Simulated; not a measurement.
# Sr2I: a trial structure relaxed, part 2 of 2

Where does Sr2I go from the start given, AlB2 type (P6/mmm, No. 191)?

DFT PBE, scalar-relativistic, plane waves, PAW.

## Step 4: Full relaxation (candidate A)

Contents of input.yaml:

```yaml
crystal:
  lattice:
    - [6.6585440566, 0.0, 0.0]
    - [-3.3292720283, 5.7664683052, 0.0]
    - [0.0, 0.0, 4.1504395797]
  atoms:
    - { symbol: Sr, position: [0.3333333333, 0.6666666667, 0.5] }
    - { symbol: Sr, position: [0.6666666667, 0.3333333333, 0.5] }
    - { symbol: I, position: [0.0, 0.0, 0.0] }
basis:
  ecutwfc: 420
kpoints:
  mp_grid: { grid: [12, 12, 12] }
hamiltonian:
  xc: pbe
scf:
  occupations: { method: gaussian, width: 0.1 }
output:
  forces: true
  stress: true
  eigenvalues: true
relax:
  adjacent_minimum: "off"
  f_tol: 0.01
  max_steps: 80
  cell: { stress_tol: 0.05 }
```

Run with:

```
dft run input.yaml --threads 1 --pin off --max-ram 2560MiB --backend cpu --events-out ev --progress --plain --runs-dir out
```

Output:

```text
Warning: RAYON_NUM_THREADS=1 ignored (pool sized by the plan → 1); use --threads N
Engine: dft, aarch64-unknown-linux-gnu
Pseudopotentials: kind: paw
Pseudopotential: Sr, paw, valence charge 10, recommended cutoff 420 eV (normal), Sr.paw
Pseudopotential: I, paw, valence charge 17, recommended cutoff 420 eV (normal), I.paw
Functional definition: PBE
  parameter kappa = 0.804
  parameter beta = 0.06672455060314922
  exchange = pbe_x(kappa = kappa, mu = beta*pi^2/3)
  correlation = pbe_c(beta = beta)
Crystal: 3 atoms, lattice volume = 159.361 Å³
Basis set: ecut = 420 eV, 3073 PW (Γ), exchange–correlation on 90×90×60 points (8 copies of the dense FFT grid, shifted against one another)
Bands: 23, of which v1, the nominal top of the filled ones, is band 19 counted from 1 (18 counted from 0)
Symmetry: 24 space group operations
Space group: P6/mmm (ITA 191), of the structure as read, at distance tolerance 5.4e-5 Å
k-points: 133 of 1728
Non-local potential: Sr, projectors of the file, l = 0: 3, l = 1: 2, l = 2: 2
Non-local potential: I, projectors of the file, l = 0: 2, l = 1: 2, l = 2: 2, l = 3: 2
PAW form: soft (Blöchl's): semilocal exchange-correlation on the pseudo side does not see the compensation charge
PAW one-centre angular grid: Sr, 110 points (default); XC on 64 Gauss nodes
PAW one-centre angular grid: I, 590 points (default); XC on 64 Gauss nodes
Initial density: superposition of atomic densities (neutral atoms: chi_scale 0, normalization atom), corrected by the library's trained network
Initial wavefunctions: pseudopotential atomic-orbital guess
Functional: x = pbe(κ = 0.804, μ = 0.2195149727645171), c = pbe(β = 0.06672455060314922)
SCF iter   1: F=—  HF=-14601.959601 eV  |F-HF|=—  |Δ(HF+E_count)|=         —  Δρ=1.52e-3  dr2=5.28e-3  ethr=1.77e-3  ⟨swp⟩=10.7  Hψ=17981  notcnv=0
preconditioner: auto → Kerker (q_TF=auto, 2.139 Å⁻¹)  [metal: Δε(μ)=0.007 eV  Ē_g=3.357 eV  σ=0.100 eV  W_gap=0.04  n_scr=26 (ndim 8)  ℏωp=8.8 eV  f_vac=0.000  D(μ)=1.86/eV (n_scr^D=6)]
SCF iter   2: F=—  HF=-14601.961861 eV  |F-HF|=—  |Δ(HF+E_count)|=   2.26e-3  Δρ=9.79e-4  dr2=2.70e-3  ethr=1.43e-5  ⟨swp⟩=2.5  Hψ=6341  notcnv=0  defer=1
SCF iter   3: F=—  HF=-14601.962510 eV  |F-HF|=—  |Δ(HF+E_count)|=   6.49e-4  Δρ=2.21e-4  dr2=2.89e-4  ethr=7.29e-6  ⟨swp⟩=2.0  Hψ=3674  notcnv=0  defer=1
SCF iter   4: F=—  HF=-14601.962487 eV  |F-HF|=—  |Δ(HF+E_count)|=   2.31e-5  Δρ=1.11e-4  dr2=5.23e-5  ethr=7.81e-7  ⟨swp⟩=2.4  Hψ=4432  notcnv=0  defer=1
SCF iter   5: F=—  HF=-14601.962484 eV  |F-HF|=—  |Δ(HF+E_count)|=   3.56e-6  Δρ=4.26e-5  dr2=5.03e-6  ethr=1.41e-7  ⟨swp⟩=2.8  Hψ=5672  notcnv=0  defer=1
SCF iter   6: F=—  HF=-14601.962484 eV  |F-HF|=—  |Δ(HF+E_count)|=   1.36e-8  Δρ=1.61e-5  dr2=5.79e-7  ethr=1.36e-8  ⟨swp⟩=2.0  Hψ=3619  notcnv=0  defer=1
SCF iter   7: F=-14601.962484 eV  HF=-14601.962484 eV  |F-HF|=7.23e-9  |Δ(HF+E_count)|=   1.44e-7  Δρ=3.63e-6  dr2=3.73e-8  ethr=2.70e-10  ⟨swp⟩=9.1  Hψ=17903  notcnv=0
SCF 1 converged in 7 iterations: F = -14601.962484 eV  dr2 = 3.73e-8
relax step   1: F+E_penalty+E_count = -14601.96248374 eV  Δ(F+E_penalty+E_count) = +0.000e0 eV  max|allowed force component| = 7.401e-17 eV/Å  Δτ_max = 0.0000 Å  P = -0.192 GPa  Ω = 159.361 Å³  (7 SCF iters, dr2 threshold 1.00e-7 eV, accepted)
Crystal: 3 atoms, lattice volume = 158.357 Å³
Initial density: handed on by an earlier stage of this run
Initial wavefunctions: those handed on with the density
iter 1 solved again at ethr=4.09e-6 eV; its pass at ethr=3.10e-3 eV (dr2=1.51e-3 eV) is discarded
SCF iter   1: F=—  HF=-14601.965641 eV  |F-HF|=—  |Δ(HF+E_count)|=         —  Δρ=4.87e-4  dr2=1.55e-3  ethr=4.09e-6  ⟨swp⟩=3.3  Hψ=19936  notcnv=0
preconditioner: auto → Kerker (q_TF=auto, 2.141 Å⁻¹)  [metal: Δε(μ)=0.025 eV  Ē_g=3.372 eV  σ=0.100 eV  W_gap=0.14  n_scr=26 (ndim 8)  ℏωp=8.9 eV  f_vac=0.000  D(μ)=1.91/eV (n_scr^D=6)]
SCF iter   2: F=—  HF=-14601.965394 eV  |F-HF|=—  |Δ(HF+E_count)|=   2.47e-4  Δρ=2.94e-4  dr2=6.52e-4  ethr=4.09e-6  ⟨swp⟩=1.2  Hψ=3088  notcnv=0
SCF iter   3: F=—  HF=-14601.965211 eV  |F-HF|=—  |Δ(HF+E_count)|=   1.83e-4  Δρ=9.34e-5  dr2=5.62e-5  ethr=1.76e-6  ⟨swp⟩=2.0  Hψ=3578  notcnv=0
SCF iter   4: F=—  HF=-14601.965201 eV  |F-HF|=—  |Δ(HF+E_count)|=   1.05e-5  Δρ=5.23e-5  dr2=1.19e-5  ethr=1.52e-7  ⟨swp⟩=2.5  Hψ=5402  notcnv=0
SCF iter   5: F=—  HF=-14601.965198 eV  |F-HF|=—  |Δ(HF+E_count)|=   2.62e-6  Δρ=1.56e-5  dr2=9.62e-7  ethr=3.23e-8  ⟨swp⟩=2.0  Hψ=4198  notcnv=0
SCF iter   6: F=-14601.965198 eV  HF=-14601.965198 eV  |F-HF|=1.54e-8  |Δ(HF+E_count)|=   2.47e-7  Δρ=4.92e-6  dr2=8.13e-8  ethr=8.11e-10  ⟨swp⟩=8.3  Hψ=15661  notcnv=0
SCF 2 converged in 6 iterations: F = -14601.965198 eV  dr2 = 8.13e-8
relax step   2: F+E_penalty+E_count = -14601.96519838 eV  Δ(F+E_penalty+E_count) = -2.715e-3 eV  max|allowed force component| = 7.401e-17 eV/Å  Δτ_max = 0.0000 Å  P = -0.152 GPa  Ω = 158.357 Å³  energy of the carried Pulay correction = +3.173e-5 eV  (6 SCF iters, dr2 threshold 3.00e-7 eV, accepted)
Crystal: 3 atoms, lattice volume = 155.781 Å³
Basis set: ecut = 420 eV, 2989 PW (Γ), exchange–correlation on 90×90×60 points (8 copies of the dense FFT grid, shifted against one another)
iter 1 solved again at ethr=2.44e-5 eV; its pass at ethr=3.10e-3 eV (dr2=9.03e-3 eV) is discarded
SCF iter   1: F=—  HF=-14601.969947 eV  |F-HF|=—  |Δ(HF+E_count)|=         —  Δρ=1.14e-3  dr2=9.15e-3  ethr=2.44e-5  ⟨swp⟩=2.1  Hψ=19092  notcnv=0
preconditioner: auto → Kerker (q_TF=auto, 2.147 Å⁻¹)  [metal: Δε(μ)=0.014 eV  Ē_g=3.358 eV  σ=0.100 eV  W_gap=0.08  n_scr=26 (ndim 8)  ℏωp=8.9 eV  f_vac=0.000  D(μ)=2.14/eV (n_scr^D=8)]
SCF iter   2: F=—  HF=-14601.968453 eV  |F-HF|=—  |Δ(HF+E_count)|=   1.49e-3  Δρ=6.68e-4  dr2=3.78e-3  ethr=2.44e-5  ⟨swp⟩=1.5  Hψ=3123  notcnv=0
SCF iter   3: F=—  HF=-14601.967375 eV  |F-HF|=—  |Δ(HF+E_count)|=   1.08e-3  Δρ=2.24e-4  dr2=3.21e-4  ethr=1.02e-5  ⟨swp⟩=2.0  Hψ=3641  notcnv=0
SCF iter   4: F=—  HF=-14601.967301 eV  |F-HF|=—  |Δ(HF+E_count)|=   7.42e-5  Δρ=1.19e-4  dr2=6.15e-5  ethr=8.67e-7  ⟨swp⟩=2.0  Hψ=4170  notcnv=0
SCF iter   5: F=—  HF=-14601.967291 eV  |F-HF|=—  |Δ(HF+E_count)|=   1.04e-5  Δρ=3.49e-5  dr2=4.22e-6  ethr=1.66e-7  ⟨swp⟩=2.6  Hψ=5416  notcnv=0
SCF iter   6: F=—  HF=-14601.967292 eV  |F-HF|=—  |Δ(HF+E_count)|=   1.45e-6  Δρ=1.16e-5  dr2=3.99e-7  ethr=1.14e-8  ⟨swp⟩=2.0  Hψ=3826  notcnv=0
SCF iter   7: F=-14601.967292 eV  HF=-14601.967292 eV  |F-HF|=6.20e-9  |Δ(HF+E_count)|=   1.52e-7  Δρ=2.46e-6  dr2=1.45e-8  ethr=6.54e-10  ⟨swp⟩=7.9  Hψ=16108  notcnv=0
SCF 3 converged in 7 iterations: F = -14601.967292 eV  dr2 = 1.45e-8
relax step   3: F+E_penalty+E_count = -14601.96729218 eV  Δ(F+E_penalty+E_count) = -2.094e-3 eV  max|allowed force component| = 7.093e-17 eV/Å  Δτ_max = 0.0000 Å  P = -0.026 GPa  Ω = 155.781 Å³  energy of the carried Pulay correction = +1.143e-4 eV  (7 SCF iters, dr2 threshold 2.42e-7 eV, accepted)
Crystal: 3 atoms, lattice volume = 155.449 Å³
iter 1 solved again at ethr=4.31e-7 eV; its pass at ethr=3.10e-3 eV (dr2=1.60e-4 eV) is discarded
SCF iter   1: F=—  HF=-14601.967433 eV  |F-HF|=—  |Δ(HF+E_count)|=         —  Δρ=1.53e-4  dr2=1.55e-4  ethr=4.31e-7  ⟨swp⟩=3.4  Hψ=20097  notcnv=0
preconditioner: auto → Kerker (q_TF=auto, 2.148 Å⁻¹)  [metal: Δε(μ)=0.001 eV  Ē_g=3.417 eV  σ=0.100 eV  W_gap=0.01  n_scr=26 (ndim 8)  ℏωp=8.9 eV  f_vac=0.000  D(μ)=2.04/eV (n_scr^D=6)]
SCF iter   2: F=—  HF=-14601.967405 eV  |F-HF|=—  |Δ(HF+E_count)|=   2.81e-5  Δρ=8.86e-5  dr2=6.08e-5  ethr=4.20e-7  ⟨swp⟩=1.8  Hψ=3180  notcnv=0
SCF iter   3: F=—  HF=-14601.967393 eV  |F-HF|=—  |Δ(HF+E_count)|=   1.15e-5  Δρ=3.14e-5  dr2=5.54e-6  ethr=1.64e-7  ⟨swp⟩=2.0  Hψ=3615  notcnv=0
SCF iter   4: F=—  HF=-14601.967390 eV  |F-HF|=—  |Δ(HF+E_count)|=   3.02e-6  Δρ=1.63e-5  dr2=1.01e-6  ethr=1.50e-8  ⟨swp⟩=2.6  Hψ=5337  notcnv=0
SCF iter   5: F=—  HF=-14601.967390 eV  |F-HF|=—  |Δ(HF+E_count)|=   2.49e-7  Δρ=3.82e-6  dr2=4.45e-8  ethr=2.72e-9  ⟨swp⟩=2.1  Hψ=4610  notcnv=0
SCF iter   6: F=-14601.967390 eV  HF=-14601.967390 eV  |F-HF|=1.23e-9  |Δ(HF+E_count)|=   2.05e-8  Δρ=1.07e-6  dr2=4.04e-9  ethr=1.88e-11  ⟨swp⟩=7.6  Hψ=15373  notcnv=0
SCF 4 converged in 6 iterations: F = -14601.967390 eV  dr2 = 4.04e-9
relax step   4: F+E_penalty+E_count = -14601.96738979 eV  Δ(F+E_penalty+E_count) = -9.760e-5 eV  max|allowed force component| = 1.665e-16 eV/Å  Δτ_max = 0.0000 Å  P = -0.006 GPa  Ω = 155.449 Å³  energy of the carried Pulay correction = +1.252e-4 eV  (6 SCF iters, dr2 threshold 6.94e-9 eV, accepted)
Initial wavefunctions: pseudopotential atomic-orbital guess (no wavefunctions were taken with the density)
iter 1 solved again at ethr=7.78e-8 eV; its pass at ethr=3.10e-3 eV (dr2=2.88e-5 eV) is discarded
SCF iter   1: F=—  HF=-14601.967255 eV  |F-HF|=—  |Δ(HF+E_count)|=         —  Δρ=1.13e-5  dr2=3.17e-8  ethr=7.78e-8  ⟨swp⟩=5.3  Hψ=30962  notcnv=0
preconditioner: auto → Kerker (q_TF=auto, 2.148 Å⁻¹)  [metal: Δε(μ)=0.001 eV  Ē_g=3.425 eV  σ=0.100 eV  W_gap=0.00  n_scr=26 (ndim 8)  ℏωp=8.9 eV  f_vac=0.000  D(μ)=2.03/eV (n_scr^D=6)]
SCF iter   2: F=—  HF=-14601.967262 eV  |F-HF|=—  |Δ(HF+E_count)|=   6.79e-6  Δρ=5.74e-6  dr2=9.72e-9  ethr=8.56e-11  ⟨swp⟩=3.0  Hψ=6396  notcnv=0
SCF iter   3: F=—  HF=-14601.967262 eV  |F-HF|=—  |Δ(HF+E_count)|=   1.51e-8  Δρ=8.08e-7  dr2=1.03e-9  ethr=2.63e-11  ⟨swp⟩=2.0  Hψ=5519  notcnv=0
SCF iter   4: F=—  HF=-14601.967262 eV  |F-HF|=—  |Δ(HF+E_count)|=  3.15e-10  Δρ=3.09e-7  dr2=2.67e-10  ethr=2.78e-12  ⟨swp⟩=2.0  Hψ=5492  notcnv=0
SCF iter   5: F=—  HF=-14601.967262 eV  |F-HF|=—  |Δ(HF+E_count)|=  4.73e-11  Δρ=1.42e-7  dr2=8.45e-11  ethr=1.00e-12  ⟨swp⟩=2.0  Hψ=5328  notcnv=0
SCF iter   6: F=-14601.967262 eV  HF=-14601.967262 eV  |F-HF|=1.64e-11  |Δ(HF+E_count)|=  1.09e-11  Δρ=4.73e-8  dr2=1.02e-11  ethr=1.00e-12  ⟨swp⟩=7.9  Hψ=15977  notcnv=0
SCF 5 converged in 6 iterations: F = -14601.967262 eV  dr2 = 1.02e-11
relax step   5: F+E_penalty+E_count = -14601.96726183 eV  Δ(F+E_penalty+E_count) = +1.280e-4 eV  max|allowed force component| = 1.665e-16 eV/Å  Δτ_max = 0.0000 Å  P = -0.006 GPa  Ω = 155.449 Å³  stress off target by 9.05e-3 GPa  SCF on the basis re-selected at this cell (its energy is not comparable with the rows above)  (6 SCF iters)
basis re-selected at this cell: Δ(F+E_penalty+E_count) = +1.280e-4 eV, ΔP = +0.000 GPa vs the last step (what re-selecting the basis moved, of the pressure what is left beyond the Pulay correction that the steps carried, after the strain that the cell walked since its last selection, with what the two solves' SCF thresholds leave and, on support functions, any second-order correction that the steps lacked; it is no measure of the basis error at this ecutwfc). This SCF's stress stands 9.05e-3 GPa from its target on what of the cell is left free (relax.cell.stress_tol is 5.00e-2 GPa) and its largest allowed force component is 1.67e-16 eV/Å (relax.f_tol is 1.00e-2 eV/Å): within both
SCF converged after 6 iterations
Free energy (F): -14601.967262 eV
Harris-Foulkes:  -14601.967262 eV  (|F-HF|=1.64e-11)
Internal energy: -14601.957101 eV  (E = F + TS)
E sigma→0 (E₀):  -14601.962181 eV
Entropy (-TS):   -0.010161 eV (-3.387 meV/atom)
Fermi energy:    5.495982 eV
--- Per-component energies (eV) ---
  E_band       = -675.862908
  E_kinetic    = 668.623537
  E_local      = -3841.106109  (includes V_loc(G=0)·N_el)
  E_nonlocal   = 315.758056
  E_hartree    = 1561.987011
  E_xc         = -469.599099
  E_vxc        = -445.848401  (∫ρ·V_xc dr)
  E_paw        = -10205.328928  (= ΣΔE_a)
  E_vpaw       = -497.263991  (= ΣTr[D̂ρ^β])
  E_aug_tail   = 0.000005  (compensation charges beyond the density's cutoff)
  E_ewald      = -2632.291575
  E_smearing   = -0.010161  (= −TS)
  E_closure    = 0.000000  (closes the sum)
  Σ components = -14601.967262   (vs F -14601.967262, Δ=0.00e0)
--- Forces (eV/Å), atoms counted from 1 ---
  atom   1  Sr    -0.00000000     0.00000000    -0.00000000
  atom   2  Sr     0.00000000    -0.00000000     0.00000000
  atom   3  I     -0.00000000    -0.00000000     0.00000000
  max |Σ_I F_I| component: 2.78e-17 eV/Å
--- Stress (GPa, compression-positive) ---
       -0.009053       0.000000      -0.000000
       -0.000000      -0.009053       0.000000
       -0.000000       0.000000       0.001541
  P = ⅓ Tr σ = -0.0055 GPa (-0.055 kbar)
--- Band table (eV; the first three rows and the last of 133) ---
  k-point 0: bands = ["-39.9381", "-39.9381", "-39.8936", "-39.8936", "-39.8793", "-31.6691", "-31.6408", "-13.7376", "-13.7376", "-13.5467", "-13.5467", "-13.5407", "-13.5013", "-7.4919", "2.0514", "2.0514", "2.9342", "3.7857", "5.8906", "6.0916", "6.0916", "6.1773", "8.0899"]
  k-point 1: bands = ["-39.9381", "-39.9381", "-39.8936", "-39.8936", "-39.8792", "-31.6685", "-31.6403", "-13.7364", "-13.7364", "-13.5518", "-13.5457", "-13.5457", "-13.5114", "-7.4754", "2.0798", "2.0798", "2.9306", "3.6724", "6.0227", "6.0790", "6.0790", "6.2805", "8.0231"]
  k-point 2: bands = ["-39.9381", "-39.9381", "-39.8936", "-39.8936", "-39.8790", "-31.6669", "-31.6388", "-13.7330", "-13.7330", "-13.5820", "-13.5432", "-13.5432", "-13.5391", "-7.4295", "2.1600", "2.1600", "2.7183", "3.6676", "6.0366", "6.0366", "6.4124", "6.4831", "7.8220"]
  k-point 132: bands = ["-39.9381", "-39.9381", "-39.8938", "-39.8938", "-39.8783", "-31.6466", "-31.6466", "-13.7409", "-13.6767", "-13.6767", "-13.6270", "-13.6270", "-13.5108", "-7.2296", "1.6246", "2.3566", "2.3566", "5.6269", "5.6822", "5.6822", "6.7625", "6.7625", "6.8337"]
--- Relaxed structure (4 steps of the walk, 4 accepted, 1 SCFs on fresh bases) ---
  F+E_penalty+E_count = -14601.96726183 eV   max|allowed force component| = 1.665e-16 eV/Å   (the final SCF, on the basis selected at the relaxed cell)
  cell:  # Å, volume = 155.4492 Å³
    - [6.637896120260895, 2.365331428087715e-34, -7.095994284263144e-34]
    - [-3.3189480601304475, 5.7485866678281, 7.6448713523189436e-34]
    - [-6.3889415980778375e-34, 2.9487422760359253e-34, 4.073774569009152]
  atoms:
    - { symbol: Sr, position: [0.33333333333333337, 0.6666666666666667, 0.5] }
    - { symbol: Sr, position: [0.6666666666666667, 0.33333333333333337, 0.5] }
    - { symbol: I, position: [1.9074170631392758e-34, 4.082072859645784e-35, -3.2707695039402797e-35] }
```

Wall time 2.6 min (1 thread of Arm Neoverse V1, shared host); peak memory 0.65 GiB.

Step by step:

```csv
step,energy from step 1 (eV/cell),largest force component (eV/Å),pressure (GPa),volume (Å³)
1,0.0000,0.0000,-0.19,159.36
2,-0.0027,0.0000,-0.15,158.36
3,-0.0048,0.0000,-0.03,155.78
4,-0.0049,0.0000,-0.01,155.45
5,-0.0048,0.0000,-0.01,155.45
```

Step 1 is the start. Step 5 repeats the geometry before it on a plane-wave basis chosen anew for that cell, so its energy need not be comparable with the rows above.

|  | before | after | change |
| --- | --- | --- | --- |
| a (Å) | 6.659 | 6.638 | -0.3 % |
| b (Å) | 6.659 | 6.638 | -0.3 % |
| c (Å) | 4.150 | 4.074 | -1.8 % |
| volume (Å³/atom) | 53.12 | 51.82 | -2.5 % |
| shortest distance (Å) | 3.844 | 3.832 | -0.3 % |
| space group (0.01 Å) | P6/mmm | P6/mmm | same |

The run keeps the 24 symmetry operations of the start, so it could not have lowered the symmetry.

## Step 5: Variant: preconditioner kerker_dos

Contents of input.yaml:

```yaml
crystal:
  lattice:
    - [6.6378961203, 0.0, 0.0]
    - [-3.3189480601, 5.7485866678, 0.0]
    - [0.0, 0.0, 4.073774569]
  atoms:
    - { symbol: Sr, position: [0.3333333333, 0.6666666667, 0.5] }
    - { symbol: Sr, position: [0.6666666667, 0.3333333333, 0.5] }
    - { symbol: I, position: [0.0, 0.0, 0.0] }
basis:
  ecutwfc: 420
kpoints:
  mp_grid: { grid: [12, 12, 12] }
hamiltonian:
  xc: pbe
scf:
  occupations: { method: gaussian, width: 0.1 }
  mixing: { preconditioner: kerker_dos }
output:
  forces: true
  eigenvalues: true
  stress: true
```

Run with:

```
dft run input.yaml --threads 1 --pin off --max-ram 2560MiB --backend cpu --events-out ev --progress --plain --runs-dir out
```

Output (excerpt; [...] marks lines left out):

```text
Warning: RAYON_NUM_THREADS=1 ignored (pool sized by the plan → 1); use --threads N
[...]
[... 4 set-up lines as earlier in the session ...]
[...]
Crystal: 3 atoms, lattice volume = 155.449 Å³
Basis set: ecut = 420 eV, 2989 PW (Γ), exchange–correlation on 90×90×60 points (8 copies of the dense FFT grid, shifted against one another)
Bands: 23, of which v1, the nominal top of the filled ones, is band 19 counted from 1 (18 counted from 0)
[... 2 set-up lines as earlier in the session ...]
k-points: 133 of 1728
[...]
SCF iter   1: F=—  HF=-14601.964206 eV  |F-HF|=—  |Δ(HF+E_count)|=         —  Δρ=1.49e-3  dr2=4.62e-3  ethr=1.77e-3  ⟨swp⟩=10.6  Hψ=17963  notcnv=0
[...]
SCF iter   6: F=-14601.967262 eV  HF=-14601.967262 eV  |F-HF|=1.44e-8  |Δ(HF+E_count)|=   1.17e-7  Δρ=6.75e-6  dr2=7.75e-8  ethr=2.70e-10  ⟨swp⟩=9.3  Hψ=17984  notcnv=0
[...]
SCF converged after 6 iterations
Free energy (F): -14601.967262 eV
[...]
E sigma→0 (E₀):  -14601.962182 eV
Entropy (-TS):   -0.010161 eV (-3.387 meV/atom)
Fermi energy:    5.495905 eV
[...]
--- Forces (eV/Å), atoms counted from 1 ---
  atom   1  Sr    -0.00000000    -0.00000000    -0.00000000
  atom   2  Sr     0.00000000     0.00000000     0.00000000
  atom   3  I     -0.00000000     0.00000000    -0.00000000
[...]
--- Stress (GPa, compression-positive) ---
       -0.009152       0.000000      -0.000000
        0.000000      -0.009152      -0.000000
       -0.000000      -0.000000       0.001622
  P = ⅓ Tr σ = -0.0056 GPa (-0.056 kbar)
--- Band table (eV; the first three rows and the last of 133) ---
[... band rows left out ...]
[...]
```

It took 27 s on 1 thread of Arm Neoverse V1, shared host; peak memory 0.6 GiB.

| run | ending | energy change | pressure (GPa) | gap (eV) | force (eV/Å) | cycles | time |
| --- | --- | --- | --- | --- | --- | --- | --- |
| step 4 | converged | 0 | 0.0 | 0.00 | 0.00 | - | 2.6 min |
| variant | converged | 0.0 meV/atom | 0.0 | 0.00 | 0.00 | 6 | 27 s |

The changed mixing doesn't alter the result here (within 0.5 meV/atom).

## Step 6: Results

What follows sums up all 2 parts.

Formation energies count from the elements, computed with the same settings in runs not shown here.

Rows marked E are candidates relaxed earlier by the same steps.

| candidate | start | space group at the end | atoms | volume (Å³/atom) | energy above the lowest (meV/atom) | gap on the mesh (eV) | formation energy (eV/atom) |
| --- | --- | --- | --- | --- | --- | --- | --- |
| E1 | anti-CaCl2 type (Pnnm, No. 58) | Pnnm | 6 | 48.52 | 0.0 | 0.00 | -0.638 |
| A | AlB2 type (P6/mmm, No. 191) | P6/mmm | 3 | 51.82 | 434.2 | 0.00 | -0.204 |

What this shows: E1 (Pnnm) is lowest, 434 meV/atom under A. Other structures, not tried here, may lie lower. With -0.64 eV/atom the lowest lies under the elements, which doesn't yet make it stable against other compounds of them. The runs treat I without spin-orbit coupling. Spin polarisation is off in the runs that give these values; a magnetic solution could lie lower.
